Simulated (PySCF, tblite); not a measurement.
# C4H12GeN2Si: geometry, infrared bands and NMR shifts

Wanted: the infrared bands and NMR shifts of C4H12GeN2Si (`C[C](C)([SiH2]N)[GeH2][C]#N`), by calculation.

The runs use tblite 0.8.0 and PySCF 2.14.0, with density-fitted response routines of our own; the level of theory stands in each step. All values are computed, except where a source is named. Atoms count from 0, in the outputs and in this text.

## Step 1: The starting structure

20 atoms, charge 0, multiplicity 1; geometry from: force field or distance geometry start.

Bonds of the start (Å): C0–C1 1.51, C1–C2 1.52, C1–Si3 1.88, Si3–N4 1.78, C1–Ge5 1.94, Ge5–C6 1.91, C6–N7 1.18, C0–H8 1.11, C0–H9 1.12, C0–H10 1.10, C2–H11 1.11, C2–H12 1.12, C2–H13 1.11, Si3–H14 1.47, Si3–H15 1.47, N4–H16 1.05, N4–H17 1.05, Ge5–H18 1.53, Ge5–H19 1.55.

## Step 2: Optimising the geometry with GFN2-xTB

Job settings and geometry (Å):

```
{"job": {"kind": "relax", "xc": "GFN2-xTB", "basis": "xTB"}, "charge": 0, "multiplicity": 1}
C     -0.650100    -1.819300    -0.708700
C     -0.153400    -0.572900    -0.006600
C     -0.521300    -0.552100     1.465900
Si    -1.039900     0.835400    -0.876300
N     -0.790300     2.401000    -0.061000
Ge     1.736600    -0.248300    -0.293900
C      2.570100     0.488200     1.257600
N      3.087000     0.923400     2.230300
H     -0.428900    -1.676200    -1.787900
H     -1.769000    -1.771300    -0.607000
H     -0.222500    -2.743400    -0.303500
H      0.016400    -1.328400     2.055500
H     -1.629600    -0.709400     1.562700
H     -0.299200     0.413200     1.957600
H     -2.465200     0.462200    -0.880700
H     -0.461700     0.856400    -2.226300
H     -1.557900     3.088100    -0.272800
H      0.144600     2.749800    -0.382000
H      2.546900    -1.506900    -0.631200
H      1.882300     0.721100    -1.494700
```

Launch:

```sh
$ OMP_NUM_THREADS=1 python probes_run.py task.json out
```

This one command runs all jobs of the session in turn.

The log of the run:

```text
step      E/eV     max force
  0    -656.01483    4.367
  1    -655.71604   15.091
  2    -656.33843    0.956
  3    -656.38073    0.497
  4    -656.43924    0.527
  5    -656.46161    0.490
  6    -656.49164    0.398
  7    -656.51462    0.443
  8    -656.54439    0.485
  9    -656.56688    0.419
 10    -656.58315    0.281
 11    -656.59361    0.251
 12    -656.60320    0.274
 13    -656.61204    0.284
 14    -656.61923    0.235
 15    -656.62542    0.183
 16    -656.63105    0.195
 17    -656.63624    0.184
 18    -656.64105    0.214
 19    -656.64500    0.170
 20    -656.64818    0.163
 21    -656.65095    0.152
 22    -656.65326    0.114
 23    -656.65525    0.111
 24    -656.65721    0.106
 25    -656.65931    0.142
 26    -656.66146    0.119
 27    -656.66342    0.100
 28    -656.66526    0.090
 29    -656.66728    0.135
 30    -656.66951    0.153
 31    -656.67174    0.107
 32    -656.67380    0.108
 33    -656.67564    0.088
 34    -656.67737    0.120
 35    -656.67905    0.093
 36    -656.68035    0.100
 37    -656.68129    0.088
 38    -656.68199    0.084
 39    -656.68262    0.065
 40    -656.68317    0.067
 41    -656.68378    0.058
 42    -656.68435    0.093
 43    -656.68493    0.091
 44    -656.68551    0.058
 45    -656.68613    0.058
 46    -656.68674    0.066
 47    -656.68740    0.089
 48    -656.68815    0.083
 49    -656.68901    0.091
 50    -656.68984    0.067
 51    -656.69055    0.079
 52    -656.69120    0.079
 53    -656.69211    0.104
 54    -656.69351    0.128
 55    -656.69515    0.105
 56    -656.69638    0.080
 57    -656.69736    0.125
 58    -656.69836    0.127
 59    -656.69984    0.115
 60    -656.70178    0.103
 61    -656.70288    0.066
 62    -656.70430    0.089
 63    -656.70563    0.097
 64    -656.70724    0.113
 65    -656.70867    0.087
 66    -656.70975    0.164
 67    -656.71072    0.096
 68    -656.71195    0.098
 69    -656.71379    0.108
 70    -656.71502    0.143
 71    -656.71587    0.060
 72    -656.71645    0.059
 73    -656.71719    0.056
 74    -656.71809    0.066
 75    -656.71874    0.141
 76    -656.71960    0.106
 77    -656.72041    0.111
 78    -656.72165    0.091
 79    -656.72233    0.110
 80    -656.72347    0.124
 81    -656.72449    0.112
 82    -656.72588    0.140
 83    -656.72757    0.165
 84    -656.73019    0.226
 85    -656.73363    0.224
 86    -656.73741    0.173
 87    -656.73964    0.132
 88    -656.74031    0.214
 89    -656.74091    0.201
 90    -656.74181    0.161
 91    -656.74256    0.058
 92    -656.74360    0.108
 93    -656.74488    0.120
 94    -656.74570    0.090
 95    -656.74620    0.050
 96    -656.74655    0.048
 97    -656.74689    0.063
 98    -656.74725    0.063
 99    -656.74769    0.075
100    -656.74820    0.115
101    -656.74873    0.137
102    -656.74924    0.144
103    -656.74987    0.122
104    -656.75060    0.075
105    -656.75122    0.069
106    -656.75164    0.069
107    -656.75200    0.089
108    -656.75247    0.180
109    -656.75299    0.068
110    -656.75359    0.102
111    -656.75406    0.038
112    -656.75429    0.033
113    -656.75455    0.037
114    -656.75495    0.064
115    -656.75532    0.050
116    -656.75560    0.050
117    -656.75586    0.041
118    -656.75620    0.041
119    -656.75668    0.045
120    -656.75725    0.047
121    -656.75772    0.046
122    -656.75804    0.041
123    -656.75829    0.038
124    -656.75856    0.074
125    -656.75881    0.039
126    -656.75907    0.041
127    -656.75936    0.035
128    -656.75963    0.036
129    -656.75993    0.033
130    -656.76018    0.034
131    -656.76035    0.029
132    -656.76046    0.027
133    -656.76057    0.025
134    -656.76069    0.027
135    -656.76082    0.029
136    -656.76094    0.025
137    -656.76105    0.035
138    -656.76117    0.038
139    -656.76129    0.037
140    -656.76142    0.026
141    -656.76153    0.025
142    -656.76164    0.021
143    -656.76177    0.027
144    -656.76192    0.044
145    -656.76206    0.034
146    -656.76217    0.046
147    -656.76226    0.023
148    -656.76236    0.023
149    -656.76249    0.019
150    -656.76262    0.023
151    -656.76274    0.026
152    -656.76284    0.030
153    -656.76292    0.028
154    -656.76299    0.021
155    -656.76304    0.016
156    -656.76309    0.018
157    -656.76315    0.018
158    -656.76322    0.023
159    -656.76327    0.029
160    -656.76332    0.026
161    -656.76336    0.019
162    -656.76339    0.012
163    -656.76341    0.013
164    -656.76343    0.009
```

Step by step: (not every step is listed) (the energy doesn't fall at every step)

```csv
step,energy from step 0 (eV),largest force (eV/Å)
0,0.0000,4.3667
1,0.2988,15.0905
2,-0.3236,0.9555
3,-0.3659,0.4973
4,-0.4244,0.5273
5,-0.4468,0.4901
6,-0.4768,0.3976
7,-0.4998,0.4427
8,-0.5296,0.4851
23,-0.6404,0.1107
38,-0.6672,0.0840
53,-0.6773,0.1036
68,-0.6971,0.0977
83,-0.7127,0.1645
98,-0.7324,0.0632
113,-0.7397,0.0367
128,-0.7448,0.0364
143,-0.7469,0.0272
158,-0.7484,0.0234
159,-0.7484,0.0292
160,-0.7485,0.0265
161,-0.7485,0.0192
162,-0.7486,0.0124
163,-0.7486,0.0127
164,-0.7486,0.0094
```

Distances of close pairs at the start and the end, largest changes first:

```csv
bond,before (Å),after (Å),change (Å)
Si3–N4,1.783,1.716,-0.067
C1–Ge5,1.939,1.998,+0.059
N4–H16,1.052,1.006,-0.045
Ge5–H19,1.550,1.509,-0.041
N4–H17,1.048,1.009,-0.039
C6–N7,1.184,1.146,-0.038
C1–Si3,1.878,1.913,+0.035
C0–H9,1.125,1.090,-0.035
```

The final coordinates are the input of the step that follows.

## Step 3: Vibrational analysis with GFN2-xTB

Job settings and geometry (Å):

```
{"job": {"kind": "ir", "xc": "GFN2-xTB", "basis": "xTB"}, "charge": 0, "multiplicity": 1}
C     -0.655865    -1.809262    -0.861179
C     -0.236128    -0.570334    -0.077171
C     -0.615899    -0.734697     1.390271
Si    -1.062035     0.984423    -0.825150
N     -0.692295     2.292916     0.221605
Ge     1.751056    -0.416525    -0.220107
C      2.412419     1.150041     0.670282
N      2.770321     2.103634     1.196062
H     -0.381698    -1.720102    -1.912401
H     -1.735210    -1.946973    -0.805159
H     -0.181008    -2.707721    -0.460953
H     -0.135985    -1.615895     1.823396
H     -1.694243    -0.855415     1.489745
H     -0.319851     0.138174     1.970987
H     -2.516473     0.829255    -0.772224
H     -0.613087     1.096654    -2.226449
H     -1.137612     3.179903     0.055667
H      0.257009     2.442732     0.528455
H      2.500415    -1.554190     0.437414
H      2.281021    -0.275941    -1.626127
```

The log of the run:

```text
mode    cm-1     km/mol
  1      35.1      2.64
  2      69.8      4.76
  3      91.0      3.44
  4     131.1      0.24
  5     178.0      1.37
  6     201.7      2.21
  7     230.1     10.92
  8     237.8      0.31
  9     241.5      2.44
 10     250.0      8.81
 11     269.7      0.34
 12     284.8      2.10
 13     315.8      1.27
 14     352.3      3.25
 15     414.6     37.83
 16     444.9     16.54
 17     472.7     14.25
 18     533.1     14.65
 19     549.7    265.57
 20     580.9     21.22
 21     631.8     11.97
 22     668.6    244.72
 23     712.3     44.38
 24     718.3    185.18
 25     787.4    109.94
 26     814.9    319.28
 27     833.7    180.42
 28     916.3    133.74
 29     947.0     38.21
 30     975.0      0.18
 31    1027.0      0.36
 32    1131.6      6.00
 33    1156.0      3.59
 34    1190.2      6.11
 35    1412.4      2.86
 36    1425.3      1.24
 37    1488.4      0.62
 38    1499.9      2.41
 39    1502.6      2.71
 40    1511.6      3.66
 41    1516.1     58.51
 42    1890.4    316.32
 43    1963.4    456.61
 44    2145.7    383.38
 45    2260.9    306.73
 46    2328.1     50.86
 47    2956.8     26.97
 48    2964.4     65.26
 49    2993.7     28.95
 50    3001.8     33.56
 51    3006.4     61.10
 52    3010.7     20.50
 53    3457.4      7.62
 54    3507.9      0.14
```

Hardware: 1 thread of Arm Neoverse N1, shared host.

The strongest bands and the atoms that carry them (share of the mass-weighted mode):

```csv
cm⁻¹,km/mol,atoms
550,265.6,"H16 24 %, N4 18 %, H17 15 %, H15 13 %"
669,244.7,"H19 41 %, H18 40 %"
718,185.2,"H15 36 %, H14 32 %"
815,319.3,"H19 43 %, H18 42 %"
1890,316.3,"H18 68 %, H19 31 %"
1963,456.6,"H19 67 %, H18 31 %"
2146,383.4,H15 96 %
2261,306.7,H14 96 %
```

## Step 4: Shielding tensors: PBE0/pcSseg-1

Settings changed since step 3:

```diff
@@ -1,2 +1,2 @@
-{"job": {"kind": "ir", "xc": "GFN2-xTB", "basis": "xTB"}, "charge": 0, "multiplicity": 1}
+{"job": {"kind": "nmr", "xc": "PBE0", "basis": "pcSseg-1"}, "charge": 0, "multiplicity": 1}
 C     -0.655865    -1.809262    -0.861179
```

Level: GIAO PBE0/pcSseg-1 NMR shielding, non-relativistic, gas phase.

The log of the run:

```text
coarse grid: 74456 points
cycle   1  E = -2634.5598464796  dE = -4.833e-03  |g| = 1.047e+00  |ddm| = 4.090e+00
cycle   2  E = -2634.3783522963  dE =  1.815e-01  |g| = 1.363e+00  |ddm| = 1.568e+00
cycle   3  E = -2634.6576185066  dE = -2.793e-01  |g| = 3.890e-01  |ddm| = 1.122e+00
cycle   4  E = -2634.6882488358  dE = -3.063e-02  |g| = 1.019e-01  |ddm| = 2.492e-01
cycle   5  E = -2634.6901276769  dE = -1.879e-03  |g| = 2.561e-02  |ddm| = 8.596e-02
cycle   6  E = -2634.6902723173  dE = -1.446e-04  |g| = 5.061e-03  |ddm| = 2.674e-02
cycle   7  E = -2634.6902768900  dE = -4.573e-06  |g| = 1.200e-03  |ddm| = 5.705e-03
final grid: 156248 points
cycle   8  E = -2634.6903326367  dE =  5.353e-08  |g| = 1.470e-03  |ddm| = 4.203e-03
cycle   9  E = -2634.6903320540  dE =  5.827e-07  |g| = 2.121e-03  |ddm| = 3.662e-03
cycle  10  E = -2634.6903331922  dE = -1.138e-06  |g| = 1.671e-04  |ddm| = 2.106e-03
cycle  11  E = -2634.6903331997  dE = -7.516e-09  |g| = 2.712e-05  |ddm| = 2.342e-04
cycle  12  E = -2634.6903331998  dE = -7.321e-11  |g| = 5.191e-06  |ddm| = 1.876e-05
converged SCF energy = -2634.6903331998

GIAO shielding tensors (ppm)
atom      isotropic    diamagn.    paramagn.     s11        s22        s33       span
  0 C      165.441     247.076     -81.635    151.732    155.366    189.225     37.493
  1 C      167.241     251.592     -84.350    156.209    168.005    177.509     21.300
  2 C      162.074     248.216     -86.142    149.494    152.900    183.829     34.335
  3 Si     372.337     881.400    -509.063    336.894    350.765    429.350     92.456
  4 N      257.892     319.876     -61.983    223.315    252.839    297.522     74.207
  5 Ge    1516.957    2757.064   -1240.107   1409.801   1470.413   1670.656    260.854
  6 C       60.880     265.643    -204.762    -59.326    -48.820    290.787    350.113
  7 N      -96.940     338.233    -435.172   -295.396   -293.443    298.021    593.417
  8 H       30.388      30.715      -0.328     25.512     27.995     37.656     12.144
  9 H       30.528      30.425       0.103     25.794     27.676     38.114     12.319
 10 H       30.428      30.610      -0.182     25.462     28.572     37.251     11.790
 11 H       30.364      31.612      -1.248     25.605     28.584     36.902     11.297
 12 H       30.406      31.353      -0.946     25.895     27.369     37.954     12.059
 13 H       29.371      32.319      -2.949     24.834     28.425     34.852     10.018
 14 H       27.195      30.805      -3.610     23.620     25.476     32.488      8.869
 15 H       26.625      30.884      -4.259     23.412     24.797     31.665      8.253
 16 H       31.525      30.188       1.337     23.448     26.454     44.671     21.223
 17 H       30.412      35.534      -5.122     20.287     28.763     42.186     21.900
 18 H       27.590      29.173      -1.583     21.124     22.663     38.984     17.859
 19 H       27.404      29.503      -2.099     21.068     22.178     38.968     17.900
```

It took 94 s on 1 thread of Arm Neoverse N1, shared host; peak memory 1.1 GiB.

The references, computed at this level on geometries of the same kind, shield at (ppm): ¹H TMS 31.72, ¹³C TMS 186.9, ²⁹Si TMS 349.2, ¹⁵N NH3 267.7, ⁷³Ge GeMe4 1331. Their shielding less the atom's gives the shift. The references are single molecules in the gas phase, so shifts against H2O, NH3, PH3, H3PO4 or CFCl3 are not on the usual liquid scales and can be off by tens of ppm. Atoms listed in one row are averaged.

```csv
atoms,environment,σ (ppm),δ (ppm)
C6,nitrile carbon,60.9,126.0
"C0, C2",methyl carbon,163.8,23.2
C1,fully substituted sp3 carbon bonded to Ge and Si,167.2,19.7
"H14, H15","hydrogen on a silicon bonded to C, N",26.91,4.81
"H18, H19",hydrogen on a germanium bonded to 2 C,27.50,4.22
"H8, H9, H10, H11, H12, H13",hydrogen on a methyl carbon,30.25,1.47
"H16, H17",hydrogen on a nitrogen bonded to Si,30.97,0.75
Si3,"silicon bonded to C, N, 2 H",372.3,-23.2
N7,nitrile nitrogen,-96.9,364.7
N4,"nitrogen bonded to Si, 2 H",257.9,9.8
Ge5,"germanium bonded to 2 C, 2 H",1517,-186
```

Charges from the same density, by scheme (e):

```csv
atoms,Mulliken,IAO,Hirshfeld,ESP fit
"C0, C2",-0.16,-0.41,-0.12,-0.54
C1,-0.96,-0.42,-0.12,0.21
Si3,0.80,0.88,0.35,0.59
N4,-0.63,-0.84,-0.31,-1.04
Ge5,0.52,0.60,0.38,0.17
C6,-0.19,-0.13,-0.03,0.21
N7,-0.25,-0.21,-0.20,-0.41
```

Mayer bond orders: C0–C1 1.00, C1–C2 0.98, C1–Si3 0.81, Si3–N4 1.07, C1–Ge5 0.91, Ge5–C6 0.75, C6–N7 2.92.

## Step 5: What came out

| quantity | value |
| --- | --- |
| strongest single infrared mode (GFN2-xTB) | 1963 cm⁻¹, 457 km/mol |
| zero-point energy (GFN2-xTB) | 91.8 kcal/mol |
| ¹³C shifts against TMS (PBE0/pcSseg-1, means over atoms taken as alike) | 126.0, 23.2, 19.7 ppm |
| ¹H shifts against TMS (PBE0/pcSseg-1, means over atoms taken as alike) | 4.81, 4.22, 1.47, 0.75 ppm |
| ²⁹Si shifts against TMS (PBE0/pcSseg-1) | -23.2 ppm |
| ¹⁵N shifts against NH3 (PBE0/pcSseg-1) | 364.7, 9.8 ppm |
| ⁷³Ge shifts against GeMe4 (PBE0/pcSseg-1) | -186 ppm |

Over 164 steps the energy fell by 0.749 eV; of the close pairs, Si3–N4 changed most, 1.783 to 1.716 Å. No mode is imaginary among the 54: a minimum at this level. The strongest single mode, at 1963 cm⁻¹, moves mainly H19. Unscaled tight-binding wavenumbers are off by several per cent, some by more. Its intensities can rank the bands wrongly. At PBE0/pcSseg-1: The largest span, 593 ppm, is at N7, where the paramagnetic term is -435 ppm. Spin-orbit coupling is left out, which matters for shieldings and couplings at and beside the heavy atoms.
